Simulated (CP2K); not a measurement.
# SnTe (SMILES [Sn][Te]): HF/STO-3G, part 2 of 2

CP2K 2026.2. Earlier steps stand in the parts before.

**3. The doublet cation, same level**

qs.inp reads:

```
&GLOBAL
  PROJECT_NAME qs
  RUN_TYPE ENERGY
  PRINT_LEVEL MEDIUM
&END

&FORCE_EVAL
  METHOD QS
  &DFT
    BASIS_SET_FILE_NAME ./sto_3g.basis
    POTENTIAL_FILE_NAME POTENTIAL
    CHARGE 1
    MULTIPLICITY 2
    LSD T
    &QS
      METHOD GAPW
      EPS_DEFAULT 1.0E-10
    &END
    &MGRID
      CUTOFF 280
      REL_CUTOFF 50
      NGRIDS 4
    &END
    &POISSON
      PERIODIC NONE
      POISSON_SOLVER WAVELET
    &END
    &SCF
      SCF_GUESS ATOMIC
      EPS_SCF 1.0E-06
      MAX_SCF 50
      &OT
        MINIMIZER DIIS
        PRECONDITIONER FULL_ALL
      &END
      &OUTER_SCF
        EPS_SCF 1.0E-06
        MAX_SCF 10
      &END
    &END
    &XC
      &XC_FUNCTIONAL NONE
      &END
      &HF
        FRACTION 1
        &SCREENING
          EPS_SCHWARZ 1.0E-10
        &END
        &MEMORY
          MAX_MEMORY 1050
        &END
      &END
    &END
    &PRINT
      &MOMENTS
        PERIODIC F
        REFERENCE COM
        MAX_MOMENT 1
      &END
      &MO_CUBES
        NLUMO 3
        NHOMO -1
        WRITE_CUBE F
      &END
      &LOWDIN ON
      &END
      &HIRSHFELD OFF
      &END
    &END
  &END
  &SUBSYS
    &CELL
      ABC 12.5 12.5 12.5
      PERIODIC NONE
    &END
    &COORD
      UNIT bohr
      Sn     0.0000000     0.0000000     0.0178390
      Te     0.0000000     0.0000000     4.7759615
    &END
    &TOPOLOGY
      &CENTER_COORDINATES
      &END
    &END
    &KIND Sn
      BASIS_SET STO-3G
      POTENTIAL ALL
      LEBEDEV_GRID 194
      RADIAL_GRID 100
      &POTENTIAL
        10 20 20
        0.50000000 0
      &END
    &END
    &KIND Te
      BASIS_SET STO-3G
      POTENTIAL ALL
      LEBEDEV_GRID 194
      RADIAL_GRID 100
      &POTENTIAL
        10 22 20
        0.50000000 0
      &END
    &END
  &END
&END
```

The run is started by

```sh
OMP_NUM_THREADS=1 cp2k.psmp -i qs.inp -o qs.out
```

Output:

```text
CP2K| version string:                                       CP2K version 2026.2
 CP2K| Input file name                                                    qs.inp

 GLOBAL| Basis set file name                                      ./sto_3g.basis
 GLOBAL| Potential file name                                           POTENTIAL
 GLOBAL| Coordinate file name                                      __STD_INPUT__
 GLOBAL| Method name                                                        CP2K
 GLOBAL| Project name                                                         qs
 GLOBAL| Run type                                                         ENERGY
 GLOBAL| FFT library                                                       FFTW3
 GLOBAL| Diagonalization library                                       ScaLAPACK
 GLOBAL| Global print level                                               MEDIUM
 GLOBAL| Total number of message passing processes                             1
 GLOBAL| Number of threads for this process                                    1
 GLOBAL| CPU model name                                                  UNKNOWN

 CELL| Volume [angstrom^3]:                                          1953.125000
 CELL| Vector a [angstrom]:      12.500     0.000     0.000   |a| =    12.500000
 CELL| Vector b [angstrom]:       0.000    12.500     0.000   |b| =    12.500000
 CELL| Vector c [angstrom]:       0.000     0.000    12.500   |c| =    12.500000
 CELL| Angle (b,c), alpha [degree]:                                    90.000000
 CELL| Angle (a,c), beta  [degree]:                                    90.000000
 CELL| Angle (a,b), gamma [degree]:                                    90.000000
 CELL| Numerically orthorhombic:                                             YES
 CELL| Periodicity                                                          NONE

 GENERATE|  Preliminary Number of Bonds generated:                             0
 GENERATE|  Achieved consistency in connectivity generation.

 DFT| Spin unrestricted (spin-polarized) Kohn-Sham calculation               UKS
 DFT| Multiplicity                                                             2
 DFT| Number of spin states                                                    2
 DFT| Charge                                                                   1
 DFT| Self-interaction correction (SIC)                                       NO
 DFT| Cutoffs: density                                              1.000000E-10
 DFT|          gradient                                             1.000000E-10
 DFT|          tau                                                  1.000000E-10
 DFT|          cutoff_smoothing_range                               0.000000E+00
 DFT| XC density smoothing                                                  NONE
 DFT| XC derivatives                                                          PW

 FUNCTIONAL| NO EXCHANGE-CORRELATION FUNCTIONAL USED.

 QS| Method:                                                                GAPW
 QS| Density plane wave grid type                        NON-SPHERICAL FULLSPACE
 QS| Number of grid levels:                                                    4
 QS| Density cutoff [a.u.]:                                                140.0
 QS| Multi grid cutoff [a.u.]: 1) grid level                               140.0
 QS|                           2) grid level                                46.7
 QS|                           3) grid level                                15.6
 QS|                           4) grid level                                 5.2
 QS| Grid level progression factor:                                          3.0
 QS| Relative density cutoff [a.u.]:                                        25.0
 QS| Interaction thresholds: eps_pgf_orb:                                1.0E-05
 QS|                         eps_filter_matrix:                          0.0E+00
 QS|                         eps_core_charge:                            1.0E-12
 QS|                         eps_rho_gspace:                             1.0E-10
 QS|                         eps_rho_rspace:                             1.0E-10
 QS|                         eps_gvg_rspace:                             1.0E-05
 QS|                         eps_ppl:                                    1.0E-02
 QS|                         eps_ppnl:                                   1.0E-07
 QS| GAPW|      One center basis from orbital basis primitives
 QS| GAPW|                   eps_fit:                                    1.0E-04
 QS| GAPW|                   eps_iso:                                    1.0E-12
 QS| GAPW|                   eps_svd:                                    1.0E-08
 QS| GAPW|                   eps_cpc:                                    1.0E-10
 QS| GAPW|   atom-r-grid: quadrature:                                     GC_LOG
 QS| GAPW|      atom-s-grid:  max l :                                          4
 QS| GAPW|      max_l_rho0 :                                                   2

 ATOMIC KIND INFORMATION

  1. Atomic kind: Sn                                    Number of atoms:       1

     Orbital Basis Set                                                    STO-3G

       Number of orbital shell sets:                                           5
       Number of orbital shells:                                              11
       Number of primitive Cartesian functions:                               15
       Number of Cartesian basis functions:                                   29
[... 170 lines left out ...]
  Step     Update method      Time    Convergence         Total energy    Change
[... 19 lines left out ...]
  Core Hamiltonian energy:                                 -10802.59757301723766
  Hartree energy:                                             422.85205669118943
  Exchange-correlation energy:                                  0.00000000000000
  Hartree-Fock Exchange energy:                              -328.64143950922556
[... 4 lines left out ...]
  Total energy:                                            -12510.09654202334968
[... 1 line left out ...]
  outer SCF iter =    1 RMS gradient =   0.52E-03 energy =     -12510.0965420233
[... 12 lines left out ...]
  Step     Update method      Time    Convergence         Total energy    Change
  ------------------------------------------------------------------------------
     1 OT DIIS     0.15E+00    1.8     0.00517420    -12510.0976052715 -1.06E-03
     2 OT DIIS     0.15E+00    0.9     0.00529803    -12510.1195701993 -2.20E-02
     3 OT SD       0.15E+00    0.9     0.00533102    -12510.1217729334 -2.20E-03
[... 31 lines of this table left out ...]
    35 OT DIIS     0.15E+00    0.9     0.00000079    -12510.2754159556 -5.83E-08

  *** SCF run converged in    35 steps ***

  Electronic density on regular grids:        -50.2196651660       50.7803348340
  Core density on regular grids:              102.0000000000        0.0000000000
  Hard and soft densities (Lebedev):         -101.1206568908      -50.3403209287
  Total Rho_soft + Rho1_hard - Rho1_soft     -101.0000011281
  Total charge density (r-space):               0.9999988719
  Total Rho_soft + Rho0_soft (g-space):         0.9999983515

  Overlap energy of the core charge distribution:               0.00000000933481
  Self energy of the core charge distribution:              -2936.04259278252403
  Core Hamiltonian energy:                                 -10802.70943182434348
  Hartree energy:                                             422.68179734885570
  Exchange-correlation energy:                                  0.00000000000000
  Hartree-Fock Exchange energy:                              -328.66691056002924

  GAPW| Exc from hard and soft atomic rho1:                     0.00000000000000
  GAPW| local Eh = 1 center integrals:                       1134.46172185312889

  Total energy:                                            -12510.27541595557523

  outer SCF iter =    2 RMS gradient =   0.79E-06 energy =     -12510.2754159556
  outer SCF loop converged in   2 iterations or   85 steps

  Integrated spin density:                                          1.0000000383
  Integrated absolute spin density:                                 1.7951690333
  Ideal and single determinant S**2 :                    0.750000       1.020599

 !-----------------------------------------------------------------------------!
                     Mulliken Population Analysis

 #  Atom  Element  Kind  Atomic population (alpha,beta) Net charge  Spin moment
       1     Sn       1        24.528875    24.596204     0.874921    -0.067329
       2     Te       2        26.471125    25.403796     0.125079     1.067329
 # Total charge and spin       51.000000    50.000000     1.000000     1.000000

 !-----------------------------------------------------------------------------!

 LOWDIN POPULATION ANALYSIS

 #  Atom  Element  Kind  Atomic population (alpha,beta) Net charge  Spin moment
       1     Sn       1        24.564758    24.614673     0.820569    -0.049915
       2     Te       2        26.435242    25.385327     0.179431     1.049915
 # Total charge and spin       51.000000    50.000000     1.000000     1.000000

 ELECTRIC/MAGNETIC MOMENTS
  Reference Point [Bohr]             11.81078833     11.81078833     11.89665514
  Charges
    Electronic=   -100.99999999    Core=   102.00000000    Total=     1.00000001
  Dipoles are based on the traditional operator.
  Dipole moment [Debye]
    X= -0.3168235E+00 Y= -0.5142393E+00 Z= -0.4295957E+01  Total=      4.3382099

  Eigenvalues of the occupied subspace spin            1
 ---------------------------------------------
   -1118.88287764  -1030.16390087   -169.32209380   -160.78841808
    -160.78718955   -160.78690820   -153.79733825   -145.62666551
    -145.62637194   -145.62575086    -33.78527916    -30.73616824
[... 9 lines of this table left out ...]
      -0.53009301     -0.48431179     -0.46528232
 Fermi Energy [eV] :  -12.660976

  Eigenvalues of the occupied subspace spin            2
 ---------------------------------------------
   -1118.88178344  -1030.16401875   -169.32136247   -160.78676718
    -160.78640484   -160.78613562   -153.79732064   -145.62659248
    -145.62654027   -145.62577018    -33.78360799    -30.73280096
[... 9 lines of this table left out ...]
      -0.45472613     -0.44920101
 Fermi Energy [eV] :  -12.223381

  Using OT eigensolver for additional unoccupied orbitals spin            1
  Lowest Eigenvalues of the unoccupied subspace spin            1
 -----------------------------------------------------
 OT| Eigensolver reached convergence in 1 iterations
      -0.09725972     -0.09543266      0.09717551

  Using OT eigensolver for additional unoccupied orbitals spin            2
  Lowest Eigenvalues of the unoccupied subspace spin            2
 -----------------------------------------------------
 OT| Eigensolver reached convergence in 19 iterations
      -0.17067464     -0.10240547     -0.05584034

 HOMO - LUMO gap [eV] :   10.014404
 HOMO - LUMO gap [eV] :    7.579088

 ENERGY| Total FORCE_EVAL ( QS ) energy [hartree]         -12510.275415955575227

 MEMORY| Estimated peak process memory [MiB]                                 745

 -------------------------------------------------------------------------------
 ----                             MULTIGRID INFO                            ----
 -------------------------------------------------------------------------------
 count for grid        1:          16497          cutoff [a.u.]          140.00
 count for grid        2:           1036          cutoff [a.u.]           46.67
 count for grid        3:            217          cutoff [a.u.]           15.56
 count for grid        4:             16          cutoff [a.u.]            5.19
 total gridlevel count  :          17766

 -------------------------------------------------------------------------------
 -                                                                             -
 -                                T I M I N G                                  -
 -                                                                             -
 -------------------------------------------------------------------------------
 SUBROUTINE                       CALLS  ASD         SELF TIME        TOTAL TIME
                                MAXIMUM       AVERAGE  MAXIMUM  AVERAGE  MAXIMUM
 CP2K                                 1  1.0    0.018    0.018   81.947   81.947
 qs_energies                          1  2.0    0.000    0.000   81.534   81.534
 scf_env_do_scf                       1  3.0    0.000    0.000   81.143   81.143
 scf_env_do_scf_inner_loop           85  4.0    0.006    0.006   76.140   76.140
 qs_ks_update_qs_env                 87  5.0    0.000    0.000   59.655   59.655
 rebuild_ks_matrix                   85  6.0    0.000    0.000   59.651   59.651
 qs_ks_build_kohn_sham_matrix        85  7.0    0.010    0.010   59.651   59.651
 fft_wrap_pw1pw2                   1880  9.3    0.021    0.021   46.178   46.178
 fft_wrap_pw1pw2_140                854 10.0    0.778    0.778   42.531   42.531
 pw_poisson_solve                    85  8.0    2.698    2.698   28.924   28.924
 fft3d_s                           1881 11.3   26.209   26.209   26.218   26.218
 qs_rho_update_rho_low               86  5.0    0.001    0.001   20.669   20.669
 calculate_rho_elec                 172  6.0    0.968    0.968   20.618   20.618
 density_rs2pw                      172  7.0    0.006    0.006   19.099   19.099
 pw_gather_s                       1028 10.7   15.273   15.273   15.273   15.273
 -------------------------------------------------------------------------------

 -------------------------------------------------------------------------------
```

Wall time 82 s (1 thread of Arm Neoverse V2, shared host); peak memory 0.78 GiB.

**4. Summary of results**

This closing draws on all 2 parts.

Level: HF/STO-3G.

| quantity | value |
| --- | --- |
| singlet SnTe: total energy | -12510.45669 Eh |
| singlet SnTe: dipole moment | 4.21 D |
| singlet SnTe: HOMO energy | -5.48 eV |
| singlet SnTe: LUMO energy | 3.87 eV |
| singlet SnTe: HOMO–LUMO gap | 9.35 eV |
| doublet cation: total energy | -12510.27542 Eh |
| doublet cation: HOMO energy (highest over α and β) | -12.22 eV |
| doublet cation: LUMO energy (lowest over α and β) | -4.64 eV |
| doublet cation: ⟨S²⟩ | 1.021 |
| vertical ionisation energy (to the doublet cation) | 4.933 eV |

In words: The vertical ionisation energy comes to 4.93 eV (476 kJ/mol). The negative HOMO energy of the first species, 5.48 eV, lies 0.55 eV above that difference. In a minimal basis such a difference can be off by several eV, whatever the method. Relativity is left out (singlet SnTe) although the molecule holds a heavy atom. ⟨S²⟩ (doublet cation) is 1.02 where a pure doublet has 0.75: the reference is spin-contaminated. Relativity is left out (doublet cation) although the molecule holds a heavy atom.
